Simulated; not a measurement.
# CsIn: one candidate of a structure search, part 2 of 3

Where does this trial cell of CsIn go when cell and atoms are let free?

DFT PBE, scalar-relativistic, plane waves, PAW. Earlier steps stand in the parts before.

### Step 4. Final relaxation

The end of the coarse run is made exact in the group found at a tolerance of 0.06 Å and reduced to its primitive cell.

Input file input.yaml:

```yaml
crystal:
  lattice:
    - [3.8036125533, 0.0, 0.0]
    - [0.0, 3.8036125533, 0.0]
    - [0.0, 0.0, 6.2803727949]
  atoms:
    - { symbol: Cs, position: [0.5, 0.5, 0.5] }
    - { symbol: In, position: [0.0, 0.0, 0.0] }
basis:
  ecutwfc: 420
kpoints:
  mp_grid: { grid: [14, 14, 10] }
hamiltonian:
  xc: pbe
scf:
  occupations: { method: gaussian, width: 0.1 }
output:
  forces: true
  stress: true
  eigenvalues: true
  write_density: true
  write_potential: true
  elf: true
  volumetric_format: npy
relax:
  adjacent_minimum: "off"
  f_tol: 0.01
  max_steps: 80
  cell: { stress_tol: 0.05 }
```

Launch:

```bash
$ dft run input.yaml --threads 1 --pin off --max-ram 2560MiB --backend cpu --events-out ev --progress --plain --runs-dir out
```

The log of the run:

```text
Warning: RAYON_NUM_THREADS=1 ignored (pool sized by the plan → 1); use --threads N
Engine: dft, x86_64-unknown-linux-gnu
Pseudopotentials: kind: paw
Pseudopotential: Cs, paw, valence charge 9, recommended cutoff 420 eV (normal), Cs.paw
Pseudopotential: In, paw, valence charge 13, recommended cutoff 420 eV (normal), In.paw
Functional definition: PBE
  parameter kappa = 0.804
  parameter beta = 0.06672455060314922
  exchange = pbe_x(kappa = kappa, mu = beta*pi^2/3)
  correlation = pbe_c(beta = beta)
Crystal: 2 atoms, lattice volume = 90.861 Å³
Basis set: ecut = 420 eV, 1789 PW (Γ), exchange–correlation on 54×54×90 points (8 copies of the dense FFT grid, shifted against one another)
Bands: 15, of which v1, the nominal top of the filled ones, is band 11 counted from 1 (10 counted from 0)
Symmetry: 16 space group operations
Space group: P4/mmm (ITA 123), of the structure as read, at distance tolerance 4.5e-5 Å
k-points: 216 of 1960
Non-local potential: Cs, projectors of the file, l = 0: 3, l = 1: 2, l = 2: 2, l = 3: 2
Non-local potential: In, projectors of the file, l = 0: 2, l = 1: 2, l = 2: 2, l = 3: 2
PAW form: soft (Blöchl's): semilocal exchange-correlation on the pseudo side does not see the compensation charge
PAW one-centre angular grid: Cs, 194 points (default); XC on 64 Gauss nodes
PAW one-centre angular grid: In, 590 points (default); XC on 64 Gauss nodes
Initial density: superposition of atomic densities (neutral atoms: chi_scale 0, normalization atom), corrected by the library's trained network
Initial wavefunctions: pseudopotential atomic-orbital guess
Functional: x = pbe(κ = 0.804, μ = 0.2195149727645171), c = pbe(β = 0.06672455060314922)
SCF iter   1: F=—  HF=-11268.232930 eV  |F-HF|=—  |Δ(HF+E_count)|=         —  Δρ=2.13e-3  dr2=2.02e-2  ethr=1.77e-3  ⟨swp⟩=7.5  Hψ=18996  notcnv=0
preconditioner: auto → Kerker (q_TF=auto, 2.154 Å⁻¹)  [metal: Δε(μ)=0.006 eV  Ē_g=13.114 eV  σ=0.100 eV  W_gap=0.03  n_scr=16 (ndim 8)  ℏωp=17.4 eV  f_vac=0.000  D(μ)=2.89/eV (n_scr^D=20)]
SCF iter   2: F=—  HF=-11268.230740 eV  |F-HF|=—  |Δ(HF+E_count)|=   2.19e-3  Δρ=1.33e-3  dr2=8.49e-3  ethr=9.17e-5  ⟨swp⟩=1.0  Hψ=4969  notcnv=0
SCF iter   3: F=—  HF=-11268.228941 eV  |F-HF|=—  |Δ(HF+E_count)|=   1.80e-3  Δρ=4.02e-4  dr2=4.29e-4  ethr=3.86e-5  ⟨swp⟩=1.9  Hψ=3543  notcnv=0
SCF iter   4: F=—  HF=-11268.228863 eV  |F-HF|=—  |Δ(HF+E_count)|=   7.79e-5  Δρ=2.20e-4  dr2=8.41e-5  ethr=1.95e-6  ⟨swp⟩=2.2  Hψ=5207  notcnv=0
SCF iter   5: F=—  HF=-11268.228871 eV  |F-HF|=—  |Δ(HF+E_count)|=   8.38e-6  Δρ=6.06e-5  dr2=5.41e-6  ethr=3.82e-7  ⟨swp⟩=2.4  Hψ=4949  notcnv=0
SCF iter   6: F=—  HF=-11268.228872 eV  |F-HF|=—  |Δ(HF+E_count)|=   9.75e-7  Δρ=2.84e-5  dr2=1.57e-6  ethr=2.46e-8  ⟨swp⟩=2.1  Hψ=4425  notcnv=0
SCF iter   7: F=—  HF=-11268.228872 eV  |F-HF|=—  |Δ(HF+E_count)|=   7.22e-9  Δρ=9.18e-6  dr2=2.14e-7  ethr=7.13e-9  ⟨swp⟩=2.4  Hψ=5046  notcnv=0
SCF iter   8: F=-11268.228872 eV  HF=-11268.228872 eV  |F-HF|=1.11e-9  |Δ(HF+E_count)|=   2.40e-8  Δρ=2.12e-6  dr2=9.90e-9  ethr=4.55e-10  ⟨swp⟩=8.6  Hψ=20694  notcnv=0
SCF 1 converged in 8 iterations: F = -11268.228872 eV  dr2 = 9.90e-9
relax step   1: F+E_penalty+E_count = -11268.22887240 eV  Δ(F+E_penalty+E_count) = +0.000e0 eV  max|allowed force component| = 2.830e-29 eV/Å  Δτ_max = 0.0000 Å  P = -0.101 GPa  Ω = 90.861 Å³  (8 SCF iters, dr2 threshold 1.00e-7 eV, accepted)
Crystal: 2 atoms, lattice volume = 90.658 Å³
Initial density: handed on by an earlier stage of this run
Initial wavefunctions: those handed on with the density
iter 1 solved again at ethr=7.14e-7 eV; its pass at ethr=3.10e-3 eV (dr2=1.57e-4 eV) is discarded
SCF iter   1: F=—  HF=-11268.232408 eV  |F-HF|=—  |Δ(HF+E_count)|=         —  Δρ=2.96e-4  dr2=1.56e-4  ethr=7.14e-7  ⟨swp⟩=2.5  Hψ=24280  notcnv=0
preconditioner: auto → Kerker (q_TF=auto, 2.155 Å⁻¹)  [metal: Δε(μ)=0.012 eV  Ē_g=13.078 eV  σ=0.100 eV  W_gap=0.07  n_scr=16 (ndim 8)  ℏωp=17.4 eV  f_vac=0.000  D(μ)=3.05/eV (n_scr^D=20)]
SCF iter   2: F=—  HF=-11268.232383 eV  |F-HF|=—  |Δ(HF+E_count)|=   2.51e-5  Δρ=1.83e-4  dr2=6.09e-5  ethr=7.09e-7  ⟨swp⟩=1.0  Hψ=3240  notcnv=0
SCF iter   3: F=—  HF=-11268.232373 eV  |F-HF|=—  |Δ(HF+E_count)|=   1.01e-5  Δρ=2.24e-5  dr2=8.25e-7  ethr=2.77e-7  ⟨swp⟩=2.0  Hψ=3702  notcnv=0
SCF iter   4: F=-11268.232373 eV  HF=-11268.232373 eV  |F-HF|=4.26e-8  |Δ(HF+E_count)|=   6.66e-7  Δρ=9.66e-6  dr2=1.67e-7  ethr=9.09e-10  ⟨swp⟩=10.8  Hψ=25682  notcnv=0
SCF 2 converged in 4 iterations: F = -11268.232373 eV  dr2 = 1.67e-7
relax step   2: F+E_penalty+E_count = -11268.23237344 eV  Δ(F+E_penalty+E_count) = -3.501e-3 eV  max|allowed force component| = 3.944e-31 eV/Å  Δτ_max = 0.0000 Å  P = -0.061 GPa  Ω = 90.658 Å³  energy of the carried Pulay correction = +1.516e-5 eV  (4 SCF iters, dr2 threshold 2.00e-7 eV, accepted)
Crystal: 2 atoms, lattice volume = 90.237 Å³
Basis set: ecut = 420 eV, 1771 PW (Γ), exchange–correlation on 54×54×90 points (8 copies of the dense FFT grid, shifted against one another)
iter 1 solved again at ethr=3.70e-5 eV; its pass at ethr=3.10e-3 eV (dr2=8.15e-3 eV) is discarded
SCF iter   1: F=—  HF=-11268.249415 eV  |F-HF|=—  |Δ(HF+E_count)|=         —  Δρ=1.99e-3  dr2=8.12e-3  ethr=3.70e-5  ⟨swp⟩=1.9  Hψ=24917  notcnv=0
preconditioner: auto → Kerker (q_TF=auto, 2.156 Å⁻¹)  [metal: Δε(μ)=0.013 eV  Ē_g=13.089 eV  σ=0.100 eV  W_gap=0.07  n_scr=16 (ndim 8)  ℏωp=17.5 eV  f_vac=0.000  D(μ)=2.73/eV (n_scr^D=20)]
SCF iter   2: F=—  HF=-11268.248306 eV  |F-HF|=—  |Δ(HF+E_count)|=   1.11e-3  Δρ=1.22e-3  dr2=3.11e-3  ethr=3.69e-5  ⟨swp⟩=1.0  Hψ=3240  notcnv=0
SCF iter   3: F=—  HF=-11268.247756 eV  |F-HF|=—  |Δ(HF+E_count)|=   5.50e-4  Δρ=1.49e-4  dr2=2.95e-5  ethr=1.41e-5  ⟨swp⟩=1.9  Hψ=3684  notcnv=0
SCF iter   4: F=—  HF=-11268.247775 eV  |F-HF|=—  |Δ(HF+E_count)|=   1.92e-5  Δρ=4.94e-5  dr2=4.12e-6  ethr=1.34e-7  ⟨swp⟩=2.1  Hψ=5311  notcnv=0
SCF iter   5: F=—  HF=-11268.247778 eV  |F-HF|=—  |Δ(HF+E_count)|=   2.51e-6  Δρ=1.56e-5  dr2=3.08e-7  ethr=1.87e-8  ⟨swp⟩=2.5  Hψ=5110  notcnv=0
SCF iter   6: F=-11268.247778 eV  HF=-11268.247778 eV  |F-HF|=1.38e-8  |Δ(HF+E_count)|=   1.09e-7  Δρ=6.64e-6  dr2=6.95e-8  ethr=9.09e-10  ⟨swp⟩=10.6  Hψ=26499  notcnv=0
SCF 3 converged in 6 iterations: F = -11268.247778 eV  dr2 = 6.95e-8
relax step   3: F+E_penalty+E_count = -11268.24777783 eV  Δ(F+E_penalty+E_count) = -1.540e-2 eV  max|allowed force component| = 6.705e-30 eV/Å  Δτ_max = 0.0000 Å  P = +0.129 GPa  Ω = 90.237 Å³  energy of the carried Pulay correction = +4.760e-5 eV  (6 SCF iters, dr2 threshold 2.00e-7 eV, accepted)
[... from here on, the SCF cycles and remarks between the steps are left out ...]
relax step   4: F+E_penalty+E_count = -11268.26108672 eV  Δ(F+E_penalty+E_count) = -1.331e-2 eV  max|allowed force component| = 9.491e-30 eV/Å  Δτ_max = 0.0000 Å  P = +0.349 GPa  Ω = 91.039 Å³  energy of the carried Pulay correction = -9.906e-6 eV  (6 SCF iters, dr2 threshold 1.98e-7 eV, accepted)
relax step   5: F+E_penalty+E_count = -11268.27373578 eV  Δ(F+E_penalty+E_count) = -1.265e-2 eV  max|allowed force component| = 4.847e-29 eV/Å  Δτ_max = 0.0000 Å  P = +0.237 GPa  Ω = 94.188 Å³  energy of the carried Pulay correction = -2.318e-4 eV  (6 SCF iters, dr2 threshold 2.00e-7 eV, accepted)
relax step   6: F+E_penalty+E_count = -11268.27512369 eV  Δ(F+E_penalty+E_count) = -1.388e-3 eV  max|allowed force component| = 9.269e-30 eV/Å  Δτ_max = 0.0000 Å  P = -0.084 GPa  Ω = 97.535 Å³  energy of the carried Pulay correction = -4.560e-4 eV  (5 SCF iters, dr2 threshold 1.49e-7 eV, accepted)
relax step   7: F+E_penalty+E_count = -11268.27552046 eV  Δ(F+E_penalty+E_count) = -3.968e-4 eV  max|allowed force component| = 2.860e-30 eV/Å  Δτ_max = 0.0000 Å  P = -0.005 GPa  Ω = 96.747 Å³  energy of the carried Pulay correction = -4.043e-4 eV  (5 SCF iters, dr2 threshold 3.80e-8 eV, accepted)
relax step   8: F+E_penalty+E_count = -11268.27555513 eV  Δ(F+E_penalty+E_count) = -3.467e-5 eV  max|allowed force component| = 3.254e-30 eV/Å  Δτ_max = 0.0000 Å  P = -0.000 GPa  Ω = 96.745 Å³  energy of the carried Pulay correction = -4.040e-4 eV  (8 SCF iters, accepted)
relax step   9: F+E_penalty+E_count = -11268.27745960 eV  Δ(F+E_penalty+E_count) = -1.904e-3 eV  max|allowed force component| = 3.155e-30 eV/Å  Δτ_max = 0.0000 Å  P = +0.049 GPa  Ω = 96.745 Å³  stress off target by 7.67e-2 GPa  SCF on the basis re-selected at this cell (its energy is not comparable with the rows above)  (6 SCF iters)
relax step  10: F+E_penalty+E_count = -11268.27840680 eV  Δ(F+E_penalty+E_count) = -9.472e-4 eV  max|allowed force component| = 0.000e0 eV/Å  Δτ_max = 0.0000 Å  P = +0.026 GPa  Ω = 97.442 Å³  energy of the carried Pulay correction = -4.551e-5 eV  (6 SCF iters, dr2 threshold 1.47e-8 eV, accepted)
relax step  11: F+E_penalty+E_count = -11268.28139722 eV  Δ(F+E_penalty+E_count) = -2.990e-3 eV  max|allowed force component| = 2.367e-30 eV/Å  Δτ_max = 0.0000 Å  P = -0.013 GPa  Ω = 98.740 Å³  energy of the carried Pulay correction = -1.266e-4 eV  (9 SCF iters, accepted)
relax step  12: F+E_penalty+E_count = -11268.28243391 eV  Δ(F+E_penalty+E_count) = -1.037e-3 eV  max|allowed force component| = 1.114e-29 eV/Å  Δτ_max = 0.0000 Å  P = +0.034 GPa  Ω = 98.388 Å³  energy of the carried Pulay correction = -1.012e-4 eV  (6 SCF iters, dr2 threshold 1.51e-8 eV, accepted)
relax step  13: F+E_penalty+E_count = -11268.28293368 eV  Δ(F+E_penalty+E_count) = -4.998e-4 eV  max|allowed force component| = 3.192e-30 eV/Å  Δτ_max = 0.0000 Å  P = -0.008 GPa  Ω = 99.017 Å³  energy of the carried Pulay correction = -1.380e-4 eV  (7 SCF iters, dr2 threshold 7.64e-9 eV, accepted)
relax step  14: F+E_penalty+E_count = -11268.28315865 eV  Δ(F+E_penalty+E_count) = -2.250e-4 eV  max|allowed force component| = 1.430e-29 eV/Å  Δτ_max = 0.0000 Å  P = +0.002 GPa  Ω = 98.925 Å³  energy of the carried Pulay correction = -1.337e-4 eV  (8 SCF iters, accepted)
Basis set: ecut = 420 eV, 1935 PW (Γ), exchange–correlation on 64×64×64 points (8 copies of the dense FFT grid, shifted against one another)
iter 1 solved again at ethr=5.18e-7 eV; its pass at ethr=3.10e-3 eV (dr2=1.14e-4 eV) is discarded
SCF iter   1: F=—  HF=-11268.283277 eV  |F-HF|=—  |Δ(HF+E_count)|=         —  Δρ=7.31e-5  dr2=7.68e-7  ethr=5.18e-7  ⟨swp⟩=3.0  Hψ=28649  notcnv=0
preconditioner: auto → Kerker (q_TF=auto, 2.124 Å⁻¹)  [metal: Δε(μ)=0.003 eV  Ē_g=13.021 eV  σ=0.100 eV  W_gap=0.02  n_scr=18 (ndim 8)  ℏωp=16.7 eV  f_vac=0.000  D(μ)=1.81/eV (n_scr^D=6)]
SCF iter   2: F=—  HF=-11268.283284 eV  |F-HF|=—  |Δ(HF+E_count)|=   6.67e-6  Δρ=3.81e-5  dr2=2.00e-7  ethr=3.49e-9  ⟨swp⟩=2.3  Hψ=5218  notcnv=0
SCF iter   3: F=—  HF=-11268.283285 eV  |F-HF|=—  |Δ(HF+E_count)|=   1.66e-6  Δρ=2.90e-6  dr2=1.59e-9  ethr=9.08e-10  ⟨swp⟩=2.0  Hψ=4931  notcnv=0
SCF iter   4: F=—  HF=-11268.283285 eV  |F-HF|=—  |Δ(HF+E_count)|=   6.09e-9  Δρ=3.55e-7  dr2=9.51e-11  ethr=7.25e-12  ⟨swp⟩=2.1  Hψ=5590  notcnv=0
SCF iter   5: F=-11268.283285 eV  HF=-11268.283285 eV  |F-HF|=3.64e-12  |Δ(HF+E_count)|=  1.15e-10  Δρ=5.02e-8  dr2=6.81e-12  ethr=1.00e-12  ⟨swp⟩=6.9  Hψ=16683  notcnv=0
SCF 15 converged in 5 iterations: F = -11268.283285 eV  dr2 = 6.81e-12
relax step  15: F+E_penalty+E_count = -11268.28328536 eV  Δ(F+E_penalty+E_count) = -1.267e-4 eV  max|allowed force component| = 6.607e-30 eV/Å  Δτ_max = 0.0000 Å  P = -0.001 GPa  Ω = 98.925 Å³  stress off target by 6.06e-3 GPa  SCF on the basis re-selected at this cell (its energy is not comparable with the rows above)  (5 SCF iters)
basis re-selected at this cell: Δ(F+E_penalty+E_count) = -1.267e-4 eV, ΔP = -0.003 GPa vs the last step (what re-selecting the basis moved, of the pressure what is left beyond the Pulay correction that the steps carried, after the strain that the cell walked since its last selection, with what the two solves' SCF thresholds leave and, on support functions, any second-order correction that the steps lacked; it is no measure of the basis error at this ecutwfc). The dense FFT grid was sized anew with the basis: this SCF ran on 32×32×32 points, the steps before it on 30×30×36, so part of this shift can come from that change (see relax.cell in the input reference). This SCF's stress stands 6.06e-3 GPa from its target on what of the cell is left free (relax.cell.stress_tol is 5.00e-2 GPa) and its largest allowed force component is 6.61e-30 eV/Å (relax.f_tol is 1.00e-2 eV/Å): within both
SCF converged after 5 iterations
Free energy (F): -11268.283285 eV
Harris-Foulkes:  -11268.283285 eV  (|F-HF|=3.64e-12)
Internal energy: -11268.274235 eV  (E = F + TS)
E sigma→0 (E₀):  -11268.278760 eV
Entropy (-TS):   -0.009050 eV (-4.525 meV/atom)
Fermi energy:    5.329885 eV
--- Per-component energies (eV) ---
  E_band       = -140.702172
  E_kinetic    = 381.832179
  E_local      = -1709.696910  (includes V_loc(G=0)·N_el)
  E_nonlocal   = 395.774596
  E_hartree    = 666.989692
  E_xc         = -389.134316
  E_vxc        = -224.728051  (∫ρ·V_xc dr)
  E_paw        = -9217.682369  (= ΣΔE_a)
  E_vpaw       = -317.863347  (= ΣTr[D̂ρ^β])
  E_aug_tail   = 0.000024  (compensation charges beyond the density's cutoff)
  E_ewald      = -1396.357132
  E_smearing   = -0.009050  (= −TS)
  E_closure    = 0.000000  (closes the sum)
  Σ components = -11268.283285   (vs F -11268.283285, Δ=0.00e0)
--- Forces (eV/Å), atoms counted from 1 ---
  atom   1  Cs    -0.00000000    -0.00000000    -0.00000000
  atom   2  In     0.00000000     0.00000000     0.00000000
  max |Σ_I F_I| component: 1.20e-29 eV/Å
--- Stress (GPa, compression-positive) ---
        0.001883      -0.000000       0.000000
       -0.000000       0.001883      -0.000000
        0.000000      -0.000000      -0.006057
  P = ⅓ Tr σ = -0.0008 GPa (-0.008 kbar)
--- Band table (eV; the first three rows and the last of 216) ---
  k-point 0: bands = ["-17.1424", "-9.3589", "-9.3537", "-9.3537", "-9.3528", "-9.3473", "-3.8876", "-3.8667", "-3.8667", "-0.2492", "7.2681", "7.3243", "7.4553", "7.6312", "7.6312"]
  k-point 1: bands = ["-17.1406", "-9.3576", "-9.3542", "-9.3542", "-9.3527", "-9.3472", "-3.9356", "-3.8621", "-3.8621", "-0.1653", "6.5545", "7.3731", "7.5647", "7.5647", "7.9111"]
  k-point 2: bands = ["-17.1361", "-9.3556", "-9.3556", "-9.3542", "-9.3526", "-9.3471", "-4.0548", "-3.8498", "-3.8498", "0.0610", "5.6420", "7.3979", "7.3979", "7.5139", "8.4938"]
  k-point 215: bands = ["-17.0821", "-9.3663", "-9.3663", "-9.3609", "-9.3355", "-9.3266", "-4.1302", "-4.1302", "-4.0889", "1.3689", "4.6654", "4.6654", "4.6758", "10.3359", "10.4420"]
--- Relaxed structure (13 steps of the walk, 13 accepted, 2 SCFs on fresh bases) ---
  F+E_penalty+E_count = -11268.28328536 eV   max|allowed force component| = 6.607e-30 eV/Å   (the final SCF, on the basis selected at the relaxed cell)
  cell:  # Å, volume = 98.9247 Å³
    - [4.595616970641849, -2.9279386200542638e-33, 0.0]
    - [-2.9279386200542638e-33, 4.595616970641849, 0.0]
    - [0.0, 0.0, 4.684003798056966]
  atoms:
    - { symbol: Cs, position: [0.49999999999999994, 0.49999999999999994, 0.5] }
    - { symbol: In, position: [-1.7808822801198614e-35, 5.541209419965139e-36, 0.0] }
```

Run time: 3 min. Hardware: 1 thread of INTEL XEON PLATINUM 8581C at 2.10GHz (Emerald Rapids), shared host; peak memory 0.65 GiB.

The steps of the relaxation:

```csv
step,E - E(step 1) (eV/cell),largest force component (eV/Å),pressure (GPa),volume (Å³)
1,0.0000,0.0000,-0.10,90.86
2,-0.0035,0.0000,-0.06,90.66
3,-0.0189,0.0000,0.13,90.24
4,-0.0322,0.0000,0.35,91.04
5,-0.0449,0.0000,0.24,94.19
6,-0.0463,0.0000,-0.08,97.53
7,-0.0466,0.0000,0.00,96.75
8,-0.0467,0.0000,0.00,96.75
9,-0.0486,0.0000,0.05,96.75
10,-0.0495,0.0000,0.03,97.44
11,-0.0525,0.0000,-0.01,98.74
12,-0.0536,0.0000,0.03,98.39
13,-0.0541,0.0000,-0.01,99.02
14,-0.0543,0.0000,0.00,98.92
15,-0.0544,0.0000,0.00,98.92
```

Step 1 is the start. Steps 9, 15 each repeat the geometry before them on a plane-wave basis chosen anew, so the energy can jump there without any move.

|  | before | after | change |
| --- | --- | --- | --- |
| a (Å) | 3.804 | 4.596 | +20.8 % |
| b (Å) | 3.804 | 4.596 | +20.8 % |
| c (Å) | 6.280 | 4.684 | -25.4 % |
| volume (Å³/atom) | 45.43 | 49.46 | +8.9 % |
| shortest distance (Å) | 3.804 | 4.006 | +5.3 % |
| space group (0.01 Å) | P4/mmm | P4/mmm | same |

Forces and stress were held to the start's 16 operations: a distortion of lower symmetry was not tested.

Density in a lattice plane of the grid's cell (edges 4.60 and 4.68 Å, at 0.000 of the third edge), which holds In.

Values in e/Å³, 12 rows by 12 columns:
```
 7.05  4.10  1.00  0.24  0.09  0.05  0.04  0.05  0.09  0.24  1.00  4.10
 1.41  0.90  0.35  0.14  0.06  0.04  0.03  0.04  0.06  0.14  0.35  0.90
 0.26  0.21  0.13  0.07  0.04  0.03  0.03  0.03  0.04  0.07  0.13  0.21
 0.09  0.08  0.06  0.04  0.03  0.02  0.02  0.02  0.03  0.04  0.06  0.08
 0.05  0.04  0.04  0.03  0.02  0.02  0.02  0.02  0.02  0.03  0.04  0.04
 0.04  0.04  0.03  0.02  0.02  0.02  0.02  0.02  0.02  0.02  0.03  0.04
 0.05  0.04  0.04  0.03  0.02  0.02  0.02  0.02  0.02  0.03  0.04  0.04
 0.09  0.08  0.06  0.04  0.03  0.02  0.02  0.02  0.03  0.04  0.06  0.08
 0.26  0.21  0.13  0.07  0.04  0.03  0.03  0.03  0.04  0.07  0.13  0.21
 1.41  0.90  0.35  0.14  0.06  0.04  0.03  0.04  0.06  0.14  0.35  0.90
 7.05  4.10  1.00  0.24  0.09  0.05  0.04  0.05  0.09  0.24  1.00  4.10
12.92  7.20  1.62  0.30  0.10  0.05  0.04  0.05  0.10  0.30  1.62  7.20
```
Columns run along the first of these edges and rows up along the second, over one cell in 12 and 12 even steps from the bottom left corner. Atoms in the plane (fractional): In at (1.00, 0.00).

ELF in the same plane.

Ten even steps from '0' (0.00) to '9' (0.42):
```
001466689998789998666410
123676789987778998767632
556766899876667899866765
776678998754445789987667
667789986533233568998776
889999864321112346899998
999987642111011124678999
999875421100000112457899
887654311000000011345678
777653211000000011235677
887654311000000011345678
999875421100000112457899
999987642111011124678999
889999864321112346899998
667789986533233568998776
776678998754445789987667
556766899876667899866765
123676789987778998767632
001466689998789998666410
000366689998889998666300
```
Columns run along the first of these edges and rows up along the second, over one cell in 24 and 20 even steps from the bottom left corner. Atoms in the plane (fractional): In at (1.00, 0.00).

Both are smooth fields of the valence electrons: close to the nuclei they are not physical.

### Step 5. A run with other settings

Input file input.yaml:

```yaml
crystal:
  lattice:
    - [4.5956169706, 0.0, 0.0]
    - [0.0, 4.5956169706, 0.0]
    - [0.0, 0.0, 4.6840037981]
  atoms:
    - { symbol: Cs, position: [0.5, 0.5, 0.5] }
    - { symbol: In, position: [0.0, 0.0, 0.0] }
basis:
  ecutwfc: 420
kpoints:
  mp_grid: { grid: [14, 14, 10] }
hamiltonian:
  xc: pbe
scf:
  occupations: { method: gaussian, width: 0.1 }
  max_iter: 50
output:
  forces: true
  eigenvalues: true
  stress: true
magnetization:
  spin_polarized: true
  initial_magnetization: 15
```

Launch:

```bash
$ dft run input.yaml --threads 1 --pin off --max-ram 2560MiB --backend cpu --events-out ev --progress --plain --runs-dir out
```

The log of the run (excerpt; [...] marks lines left out):

```text
Warning: RAYON_NUM_THREADS=1 ignored (pool sized by the plan → 1); use --threads N
[...]
[... 4 set-up lines as earlier in the session ...]
[...]
Crystal: 2 atoms, lattice volume = 98.925 Å³
Basis set: ecut = 420 eV, 1935 PW (Γ), exchange–correlation on 64×64×64 points (8 copies of the dense FFT grid, shifted against one another)
[...]
WARN: the starting moments were not kept: the SCF closed with an absolute magnetisation of 2.3e-5 μB, where they sum to 15 μB in size (2 sites). That is at most 0.1 of that sum. Measured as dr2_m measures the in/out step, that magnetisation stands 2.0e-11 eV from none, at or under the [...]
Free energy (F): -11268.283285 eV
[...]
E sigma→0 (E₀):  -11268.278760 eV
Entropy (-TS):   -0.009050 eV (-4.525 meV/atom)
Fermi energy:    5.329886 eV
[...]
--- Forces (eV/Å), atoms counted from 1 ---
  atom   1  Cs     0.00000000    -0.00000000    -0.00000000
  atom   2  In    -0.00000000     0.00000000     0.00000000
[...]
--- Stress (GPa, compression-positive) ---
        0.001894      -0.000000       0.000000
       -0.000000       0.001894      -0.000000
        0.000000      -0.000000      -0.006067
  P = ⅓ Tr σ = -0.0008 GPa (-0.008 kbar)
--- Band table (eV; the first three rows and the last of 432) ---
[... band rows left out ...]
[...]
```

It took 47 s on 1 thread of INTEL XEON PLATINUM 8581C at 2.10GHz (Emerald Rapids), shared host; peak memory 0.92 GiB.

### Step 6. A look at that input

The program finished normally, with warnings (seeded moment not kept). Its log warns: «the starting moments were not kept: the SCF closed with an absolute magnetisation of 2.3e-5 μB, where they sum to 15 μB in size (2 sites) ...»

In the input, magnetization.spin_polarized is true; magnetization.initial_magnetization is 15. A typed moment is only a start; here the run ends at the energy of the run without it (within 1 meV an atom), so the result stands.

No remedy is needed.

| run | ending | energy change | pressure (GPa) | gap (eV) | force (eV/Å) | cycles | time |
| --- | --- | --- | --- | --- | --- | --- | --- |
| step 4 | converged | 0 | 0.0 | 0.00 | 0.00 | - | 3 min |
| altered | converged | 0.0 meV/atom | 0.0 | 0.00 | 0.00 | 17 | 47 s |

With the changed spin polarisation the energy stays within 0.5 meV/atom: no moment survives, so both runs end on the same non-magnetic state.

[end of part 2 of 3]
